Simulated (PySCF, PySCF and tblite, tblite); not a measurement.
# C7H15O−: conformers and averaged spectra, part 2 of 4

PySCF and tblite. Atoms count from 0.

## 4. GFN2-xTB relaxation, conformer 5

What the job is given:

```
{"job": {"xc": "GFN2-xTB", "basis": "xTB", "kind": "relax"}, "charge": -1, "multiplicity": 1}
C     -2.067400     1.051300     0.056700
C     -1.070400    -0.101200     0.088800
C     -1.210400    -0.908400    -1.194700
C      0.394700     0.415800     0.354300
C      0.446500     1.212900     1.691200
C      1.575100    -0.634400     0.367500
C      2.005200    -1.069200    -1.048500
O      1.249900    -1.709800     1.057800
H     -3.072100     0.691100    -0.204300
H     -1.787800     1.806400    -0.677200
H     -2.173000     1.540200     1.030400
H     -1.373200    -0.761200     0.929500
H     -2.281200    -1.076700    -1.422700
H     -0.762400    -1.895800    -1.112400
H     -0.775100    -0.369900    -2.045200
H      0.624700     1.132600    -0.421300
H      0.078900     0.625800     2.530700
H      1.468900     1.527900     1.914300
H     -0.149200     2.132600     1.623800
H      2.458700    -0.052400     0.714900
H      1.302700    -1.747800    -1.532700
H      2.970100    -1.590200    -1.008000
H      2.142000    -0.192500    -1.682900
```

The log of the run:

```text
step      E/eV     max force
  0    -730.70010    2.380
  1    -730.83155    0.879
  2    -730.88452    0.461
  3    -730.90468    0.374
  4    -730.92086    0.369
  5    -730.93444    0.276
  6    -730.94456    0.285
  7    -730.95037    0.196
  8    -730.95495    0.175
  9    -730.95848    0.207
 10    -730.96217    0.218
 11    -730.96621    0.181
 12    -730.96945    0.174
 13    -730.97181    0.188
 14    -730.97389    0.165
 15    -730.97586    0.153
 16    -730.97781    0.155
 17    -730.97967    0.127
 18    -730.98134    0.105
 19    -730.98327    0.139
 20    -730.98596    0.203
 21    -730.98940    0.195
 22    -730.99310    0.116
 23    -730.99644    0.142
 24    -730.99922    0.167
 25    -731.00180    0.177
 26    -731.00448    0.118
 27    -731.00703    0.105
 28    -731.00920    0.100
 29    -731.01088    0.103
 30    -731.01228    0.081
 31    -731.01359    0.080
 32    -731.01491    0.092
 33    -731.01623    0.109
 34    -731.01762    0.092
 35    -731.01929    0.106
 36    -731.02175    0.136
 37    -731.02441    0.142
 38    -731.02674    0.099
 39    -731.02856    0.084
 40    -731.02995    0.086
 41    -731.03108    0.087
 42    -731.03221    0.079
 43    -731.03347    0.079
 44    -731.03487    0.103
 45    -731.03614    0.099
 46    -731.03725    0.078
 47    -731.03837    0.084
 48    -731.04013    0.128
 49    -731.04237    0.177
 50    -731.04543    0.157
 51    -731.04899    0.133
 52    -731.05324    0.137
 53    -731.05686    0.259
 54    -731.05881    0.353
 55    -731.06360    0.202
 56    -731.06598    0.109
 57    -731.06772    0.137
 58    -731.06932    0.161
 59    -731.07111    0.133
 60    -731.07354    0.110
 61    -731.07605    0.131
 62    -731.07941    0.176
 63    -731.08212    0.153
 64    -731.08522    0.129
 65    -731.08653    0.084
 66    -731.08754    0.046
 67    -731.08805    0.043
 68    -731.08851    0.042
 69    -731.08879    0.037
 70    -731.08879    0.037
 71    -731.08892    0.030
 72    -731.08915    0.038
 73    -731.08932    0.041
 74    -731.08956    0.037
 75    -731.08982    0.039
 76    -731.09010    0.040
 77    -731.09037    0.039
 78    -731.09060    0.033
 79    -731.09079    0.026
 80    -731.09094    0.025
 81    -731.09107    0.026
 82    -731.09121    0.030
 83    -731.09138    0.026
 84    -731.09155    0.027
 85    -731.09171    0.028
 86    -731.09185    0.031
 87    -731.09199    0.031
 88    -731.09215    0.032
 89    -731.09232    0.034
 90    -731.09249    0.029
 91    -731.09265    0.030
 92    -731.09280    0.032
 93    -731.09292    0.037
 94    -731.09301    0.028
 95    -731.09308    0.019
 96    -731.09314    0.018
 97    -731.09321    0.026
 98    -731.09328    0.030
 99    -731.09336    0.023
100    -731.09343    0.019
101    -731.09348    0.016
102    -731.09352    0.014
103    -731.09356    0.014
104    -731.09360    0.015
105    -731.09364    0.013
106    -731.09367    0.012
107    -731.09370    0.011
108    -731.09372    0.012
109    -731.09375    0.014
110    -731.09379    0.016
111    -731.09382    0.016
112    -731.09386    0.014
113    -731.09391    0.016
114    -731.09396    0.020
115    -731.09403    0.019
116    -731.09408    0.015
117    -731.09413    0.014
118    -731.09417    0.021
119    -731.09423    0.025
120    -731.09429    0.018
121    -731.09435    0.020
122    -731.09441    0.024
123    -731.09448    0.038
124    -731.09458    0.044
125    -731.09470    0.033
126    -731.09480    0.026
127    -731.09489    0.024
128    -731.09497    0.029
129    -731.09507    0.030
130    -731.09516    0.020
131    -731.09525    0.020
132    -731.09535    0.023
133    -731.09547    0.029
134    -731.09559    0.025
135    -731.09573    0.023
136    -731.09592    0.027
137    -731.09616    0.048
138    -731.09643    0.049
139    -731.09664    0.031
140    -731.09679    0.031
141    -731.09693    0.026
142    -731.09714    0.042
143    -731.09745    0.045
144    -731.09782    0.041
145    -731.09818    0.060
146    -731.09855    0.047
147    -731.09908    0.054
148    -731.09963    0.047
149    -731.10016    0.052
150    -731.10072    0.045
151    -731.10128    0.057
152    -731.10186    0.057
153    -731.10247    0.078
154    -731.10307    0.062
155    -731.10392    0.068
156    -731.10453    0.067
157    -731.10586    0.083
158    -731.10709    0.098
159    -731.10832    0.104
160    -731.10929    0.086
161    -731.11049    0.076
162    -731.11185    0.097
163    -731.11290    0.076
164    -731.11365    0.062
165    -731.11436    0.062
166    -731.11505    0.063
167    -731.11577    0.078
168    -731.11641    0.067
169    -731.11714    0.081
170    -731.11808    0.064
171    -731.11937    0.074
172    -731.12081    0.084
173    -731.12244    0.104
174    -731.12431    0.133
175    -731.12667    0.106
176    -731.12904    0.164
177    -731.13125    0.083
178    -731.13258    0.072
179    -731.13348    0.062
180    -731.13427    0.080
181    -731.13525    0.082
182    -731.13594    0.053
183    -731.13643    0.059
184    -731.13684    0.052
185    -731.13729    0.044
186    -731.13774    0.047
187    -731.13808    0.040
188    -731.13834    0.034
189    -731.13855    0.032
190    -731.13870    0.026
191    -731.13882    0.025
192    -731.13893    0.024
193    -731.13904    0.025
194    -731.13915    0.022
195    -731.13925    0.019
196    -731.13935    0.022
197    -731.13947    0.022
198    -731.13960    0.023
199    -731.13973    0.024
200    -731.13986    0.024
201    -731.13997    0.024
202    -731.14007    0.018
203    -731.14015    0.021
204    -731.14020    0.017
205    -731.14025    0.020
206    -731.14031    0.021
207    -731.14040    0.020
208    -731.14050    0.021
209    -731.14062    0.022
210    -731.14074    0.025
211    -731.14085    0.024
212    -731.14094    0.020
213    -731.14100    0.016
214    -731.14104    0.012
215    -731.14108    0.012
216    -731.14110    0.011
217    -731.14112    0.008
218    -731.14113    0.006
219    -731.14113    0.006
220    -731.14114    0.007
221    -731.14116    0.007
222    -731.14117    0.008
223    -731.14118    0.009
224    -731.14119    0.007
225    -731.14120    0.006
226    -731.14121    0.007
227    -731.14122    0.008
228    -731.14123    0.007
229    -731.14124    0.009
230    -731.14126    0.008
231    -731.14127    0.010
232    -731.14128    0.010
233    -731.14130    0.009
234    -731.14131    0.008
235    -731.14132    0.008
236    -731.14133    0.009
237    -731.14135    0.008
238    -731.14136    0.007
239    -731.14138    0.008
240    -731.14139    0.009
241    -731.14140    0.007
242    -731.14141    0.007
243    -731.14142    0.007
244    -731.14142    0.008
245    -731.14143    0.009
246    -731.14144    0.006
247    -731.14144    0.005
248    -731.14145    0.004
249    -731.14145    0.005
250    -731.14145    0.005
251    -731.14146    0.002
```

Gain 0.441 eV; displacement 0.88 Å root mean square.

GFN2-xTB relaxation, conformer 6:

What the job is given:

```
{"job": {"xc": "GFN2-xTB", "basis": "xTB", "kind": "relax"}, "charge": -1, "multiplicity": 1}
C     -1.909500     0.693800     1.074600
C     -0.864600    -0.223800     0.443900
C     -1.582200    -1.377900    -0.254900
C      0.121500     0.558500    -0.501600
C      0.775700     1.722700     0.281700
C      1.177200    -0.385400    -1.200300
C      2.223000    -0.941100    -0.211900
O      1.845400     0.324000    -2.104000
H     -2.639500     0.119600     1.663000
H     -2.471000     1.244600     0.307400
H     -1.470400     1.418100     1.759700
H     -0.290600    -0.666100     1.283800
H     -2.379000    -1.797100     0.391000
H     -0.909300    -2.198600    -0.501900
H     -2.067000    -1.019700    -1.181600
H     -0.501200     1.001300    -1.272500
H      1.243100     1.385700     1.207800
H      1.539200     2.229300    -0.320700
H      0.034000     2.490600     0.535500
H      0.638900    -1.261300    -1.551200
H      2.827400    -0.155400     0.266700
H      2.912300    -1.631400    -0.709200
H      1.741700    -1.503500     0.604900
```

The log of the run:

```text
step      E/eV     max force
  0    -730.75970    2.756
  1    -730.93589    0.833
  2    -730.98611    0.445
  3    -731.00504    0.394
  4    -731.01956    0.322
  5    -731.03006    0.221
  6    -731.03592    0.231
  7    -731.03993    0.157
  8    -731.04416    0.166
  9    -731.04766    0.172
 10    -731.05086    0.185
 11    -731.05406    0.155
 12    -731.05723    0.173
 13    -731.06030    0.198
 14    -731.06326    0.172
 15    -731.06590    0.122
 16    -731.06805    0.107
 17    -731.06954    0.084
 18    -731.07048    0.066
 19    -731.07125    0.077
 20    -731.07209    0.083
 21    -731.07293    0.081
 22    -731.07363    0.056
 23    -731.07420    0.064
 24    -731.07479    0.066
 25    -731.07552    0.095
 26    -731.07638    0.086
 27    -731.07720    0.074
 28    -731.07792    0.069
 29    -731.07862    0.072
 30    -731.07943    0.093
 31    -731.08029    0.074
 32    -731.08107    0.080
 33    -731.08177    0.076
 34    -731.08260    0.067
 35    -731.08376    0.085
 36    -731.08524    0.101
 37    -731.08668    0.079
 38    -731.08772    0.071
 39    -731.08858    0.055
 40    -731.08936    0.063
 41    -731.08995    0.054
 42    -731.09044    0.044
 43    -731.09096    0.048
 44    -731.09157    0.052
 45    -731.09218    0.054
 46    -731.09267    0.050
 47    -731.09306    0.050
 48    -731.09348    0.055
 49    -731.09396    0.054
 50    -731.09449    0.045
 51    -731.09480    0.047
 52    -731.09527    0.050
 53    -731.09578    0.067
 54    -731.09633    0.053
 55    -731.09679    0.054
 56    -731.09727    0.055
 57    -731.09784    0.085
 58    -731.09852    0.094
 59    -731.09920    0.064
 60    -731.09980    0.051
 61    -731.10033    0.052
 62    -731.10078    0.064
 63    -731.10103    0.047
 64    -731.10116    0.028
 65    -731.10116    0.028
 66    -731.10124    0.025
 67    -731.10140    0.020
 68    -731.10146    0.022
 69    -731.10160    0.023
 70    -731.10172    0.022
 71    -731.10187    0.026
 72    -731.10199    0.027
 73    -731.10211    0.021
 74    -731.10221    0.023
 75    -731.10232    0.025
 76    -731.10242    0.022
 77    -731.10250    0.018
 78    -731.10255    0.016
 79    -731.10259    0.014
 80    -731.10262    0.013
 81    -731.10266    0.014
 82    -731.10269    0.014
 83    -731.10272    0.012
 84    -731.10275    0.013
 85    -731.10280    0.018
 86    -731.10286    0.018
 87    -731.10292    0.020
 88    -731.10297    0.017
 89    -731.10301    0.012
 90    -731.10304    0.014
 91    -731.10307    0.011
 92    -731.10310    0.012
 93    -731.10312    0.011
 94    -731.10314    0.010
 95    -731.10316    0.009
 96    -731.10318    0.008
 97    -731.10319    0.007
 98    -731.10320    0.009
 99    -731.10321    0.010
100    -731.10323    0.009
101    -731.10324    0.008
102    -731.10325    0.006
103    -731.10325    0.008
104    -731.10326    0.006
105    -731.10326    0.004
106    -731.10327    0.005
107    -731.10327    0.006
108    -731.10328    0.007
109    -731.10328    0.005
110    -731.10329    0.005
111    -731.10329    0.004
112    -731.10329    0.004
```

The energy fell by 0.344 eV, and the atoms moved 0.23 Å (root mean square).

## 5. Shieldings, conformer 1: CAM-B3LYP/6-31G*

What the job is given:

```
{"job": {"xc": "CAM-B3LYP", "basis": "6-31G*", "kind": "nmr", "pop": true}, "charge": -1, "multiplicity": 1}
C     -1.269628    -0.559519    -1.231439
C     -0.726100     0.546302    -0.332597
C     -1.858917     1.322969     0.352154
C      0.297250    -0.015242     0.663163
C     -0.273056    -1.136890     1.524382
C      1.592713    -0.611588    -0.070196
C      2.339815     0.578590    -0.779504
O      1.369315    -1.641569    -0.843939
H     -1.709954    -0.151918    -2.143066
H     -2.026942    -1.147017    -0.714285
H     -0.412442    -1.203988    -1.468006
H     -0.192278     1.263898    -0.966252
H     -2.467853     0.665456     0.970355
H     -2.510676     1.779517    -0.394701
H     -1.458470     2.114093     0.986646
H      0.627598     0.809838     1.313439
H     -0.315177    -2.035920     0.913394
H      0.392347    -1.332215     2.365711
H     -1.265924    -0.911611     1.918063
H      2.280709    -0.858673     0.823346
H      2.416099     1.455111    -0.131669
H      1.823548     0.848290    -1.698688
H      3.343270     0.249070    -1.046231
```

The log of the run:

```text
coarse grid: 17992 points
cycle   1  E = -350.5939592644  dE =  9.556e-01  |g| = 1.020e+00  |ddm| = 4.020e+00
cycle   2  E = -350.1979749167  dE =  3.960e-01  |g| = 1.713e+00  |ddm| = 6.193e+00
cycle   3  E = -350.8237695355  dE = -6.258e-01  |g| = 1.947e-01  |ddm| = 5.045e+00
cycle   4  E = -350.8313369230  dE = -7.567e-03  |g| = 8.100e-02  |ddm| = 3.088e-01
cycle   5  E = -350.8330445953  dE = -1.708e-03  |g| = 1.081e-02  |ddm| = 1.066e-01
cycle   6  E = -350.8330777121  dE = -3.312e-05  |g| = 4.084e-03  |ddm| = 2.791e-02
cycle   7  E = -350.8330831449  dE = -5.433e-06  |g| = 9.056e-04  |ddm| = 1.022e-02
final grid: 170248 points
cycle   8  E = -350.7721116903  dE = -3.591e-05  |g| = 5.000e-03  |ddm| = 2.394e-02
cycle   9  E = -350.7721138100  dE = -2.120e-06  |g| = 4.436e-03  |ddm| = 1.121e-02
cycle  10  E = -350.7721187825  dE = -4.973e-06  |g| = 3.053e-04  |ddm| = 4.258e-03
cycle  11  E = -350.7721187995  dE = -1.698e-08  |g| = 2.489e-04  |ddm| = 7.720e-04
cycle  12  E = -350.7721188130  dE = -1.352e-08  |g| = 6.304e-05  |ddm| = 5.027e-04
cycle  13  E = -350.7721188140  dE = -9.499e-10  |g| = 1.719e-05  |ddm| = 1.274e-04
converged SCF energy = -350.7721188140

GIAO shielding tensors (ppm)
atom      isotropic    diamagn.    paramagn.     s11        s22        s33       span
  0 C      177.015     250.240     -73.225    169.739    171.706    189.602     19.863
  1 C      165.814     237.842     -72.028    160.474    165.391    171.576     11.102
  2 C      169.282     248.694     -79.412    149.721    165.123    193.003     43.283
  3 C      148.328     239.604     -91.276    134.813    153.455    156.715     21.903
  4 C      180.333     249.095     -68.762    167.219    183.819    189.961     22.742
  5 C      112.474     229.085    -116.610     90.635     99.179    147.608     56.973
  6 C      161.943     251.421     -89.478    140.539    156.339    188.951     48.411
  7 O      263.191     398.174    -134.983    139.919    285.014    364.638    224.719
  8 H       32.539      32.058       0.481     28.982     29.864     38.771      9.789
  9 H       32.728      32.974      -0.246     29.060     31.824     37.300      8.239
 10 H       26.186      28.679      -2.493     16.943     26.386     35.227     18.284
 11 H       30.323      32.200      -1.876     25.989     30.205     34.776      8.787
 12 H       31.607      32.279      -0.672     27.781     31.466     35.573      7.792
 13 H       31.894      31.331       0.563     28.350     29.750     37.581      9.231
 14 H       31.983      31.696       0.287     28.283     29.636     38.028      9.745
 15 H       31.646      32.387      -0.742     28.902     30.926     35.109      6.208
 16 H       30.013      31.147      -1.134     26.911     29.412     33.717      6.806
 17 H       32.114      31.521       0.593     28.014     29.491     38.837     10.823
 18 H       32.102      32.729      -0.627     26.800     33.027     36.481      9.681
 19 H       26.502      27.881      -1.379     23.493     24.450     31.562      8.069
 20 H       31.850      32.379      -0.529     27.830     30.898     36.820      8.990
 21 H       31.518      32.460      -0.942     28.188     32.683     33.684      5.496
 22 H       31.405      31.294       0.111     28.820     29.110     36.285      7.465
```

Run time: 2.1 min. Hardware: 1 thread of Intel Xeon at 2.50GHz, shared host; peak memory 0.78 GiB.

In short: HOMO -0.60 eV, LUMO 7.61 eV.

## 6. Shieldings, conformer 2: CAM-B3LYP/6-31G*

What the job is given:

```
{"job": {"xc": "CAM-B3LYP", "basis": "6-31G*", "kind": "nmr", "pop": false}, "charge": -1, "multiplicity": 1}
C     -1.586353    -0.757751     1.155311
C     -1.058836    -0.545701    -0.261114
C     -2.150388     0.068029    -1.137184
C      0.251829     0.249597    -0.304097
C      0.244094     1.490853     0.580870
C      1.445235    -0.771743     0.017739
C      2.791696    -0.024176    -0.304960
O      1.316228    -1.917737    -0.588954
H     -2.422639    -1.458832     1.147963
H     -1.932030     0.178140     1.596489
H     -0.796990    -1.171130     1.776126
H     -0.766821    -1.525731    -0.669176
H     -1.808982     0.162176    -2.166427
H     -2.427426     1.060673    -0.776783
H     -3.047034    -0.554003    -1.129599
H      0.399638     0.561930    -1.345898
H     -0.683992     2.057206     0.464470
H      0.350344     1.215508     1.629645
H      1.068470     2.153704     0.321994
H      1.446471    -0.855176     1.171690
H      2.941910     0.855704     0.322874
H      2.805831     0.272632    -1.353360
H      3.614993    -0.717188    -0.137538
```

The log of the run:

```text
coarse grid: 17992 points
cycle   1  E = -350.5900836206  dE =  9.511e-01  |g| = 1.024e+00  |ddm| = 4.021e+00
cycle   2  E = -350.1834291778  dE =  4.067e-01  |g| = 1.725e+00  |ddm| = 6.444e+00
cycle   3  E = -350.8204994298  dE = -6.371e-01  |g| = 2.082e-01  |ddm| = 5.310e+00
cycle   4  E = -350.8293532761  dE = -8.854e-03  |g| = 8.342e-02  |ddm| = 3.439e-01
cycle   5  E = -350.8312040094  dE = -1.851e-03  |g| = 9.078e-03  |ddm| = 1.129e-01
cycle   6  E = -350.8312305850  dE = -2.658e-05  |g| = 4.419e-03  |ddm| = 2.987e-02
cycle   7  E = -350.8312368298  dE = -6.245e-06  |g| = 8.435e-04  |ddm| = 1.062e-02
final grid: 170248 points
cycle   8  E = -350.7698336553  dE = -3.616e-05  |g| = 5.105e-03  |ddm| = 2.360e-02
cycle   9  E = -350.7698358598  dE = -2.205e-06  |g| = 4.518e-03  |ddm| = 1.133e-02
cycle  10  E = -350.7698410155  dE = -5.156e-06  |g| = 3.503e-04  |ddm| = 4.228e-03
cycle  11  E = -350.7698410331  dE = -1.758e-08  |g| = 2.927e-04  |ddm| = 8.451e-04
cycle  12  E = -350.7698410515  dE = -1.835e-08  |g| = 5.614e-05  |ddm| = 5.910e-04
cycle  13  E = -350.7698410523  dE = -8.429e-10  |g| = 1.410e-05  |ddm| = 1.271e-04
converged SCF energy = -350.7698410523

GIAO shielding tensors (ppm)
atom      isotropic    diamagn.    paramagn.     s11        s22        s33       span
  0 C      177.817     248.684     -70.867    167.949    174.036    191.466     23.517
  1 C      170.357     237.804     -67.447    161.453    172.590    177.028     15.575
  2 C      169.483     248.785     -79.303    147.400    168.336    192.712     45.312
  3 C      140.721     239.647     -98.926    116.403    143.493    162.267     45.865
  4 C      181.484     249.754     -68.270    175.603    180.876    187.973     12.370
  5 C      111.945     232.350    -120.405     78.455     97.005    160.376     81.921
  6 C      161.846     252.111     -90.265    145.004    151.420    189.114     44.110
  7 O      240.122     396.264    -156.142    118.946    277.683    323.736    204.789
  8 H       32.238      31.362       0.876     28.280     29.654     38.782     10.502
  9 H       32.359      32.438      -0.079     28.385     32.040     36.652      8.267
 10 H       30.809      31.410      -0.601     25.558     30.448     36.420     10.862
 11 H       27.712      29.938      -2.226     22.472     26.784     33.881     11.409
 12 H       31.847      31.538       0.309     27.748     29.759     38.034     10.286
 13 H       31.714      32.069      -0.354     28.273     30.999     35.871      7.597
 14 H       31.815      31.197       0.619     27.738     29.675     38.034     10.296
 15 H       32.067      32.951      -0.884     28.538     31.456     36.207      7.669
 16 H       31.924      32.782      -0.858     27.057     31.878     36.837      9.780
 17 H       31.756      32.645      -0.889     28.772     30.069     36.426      7.654
 18 H       31.830      32.475      -0.644     26.829     31.224     37.437     10.608
 19 H       26.871      29.406      -2.535     24.638     25.284     30.690      6.052
 20 H       31.373      32.723      -1.350     26.596     31.931     35.593      8.997
 21 H       32.235      32.459      -0.225     28.979     32.176     35.549      6.569
 22 H       31.633      31.427       0.206     29.000     29.366     36.532      7.532
```

It took 2.2 min on 1 thread of Intel Xeon at 2.50GHz, shared host; peak memory 0.8 GiB.

This run: HOMO -0.46 eV, LUMO 7.43 eV.

[end of part 2 of 4]
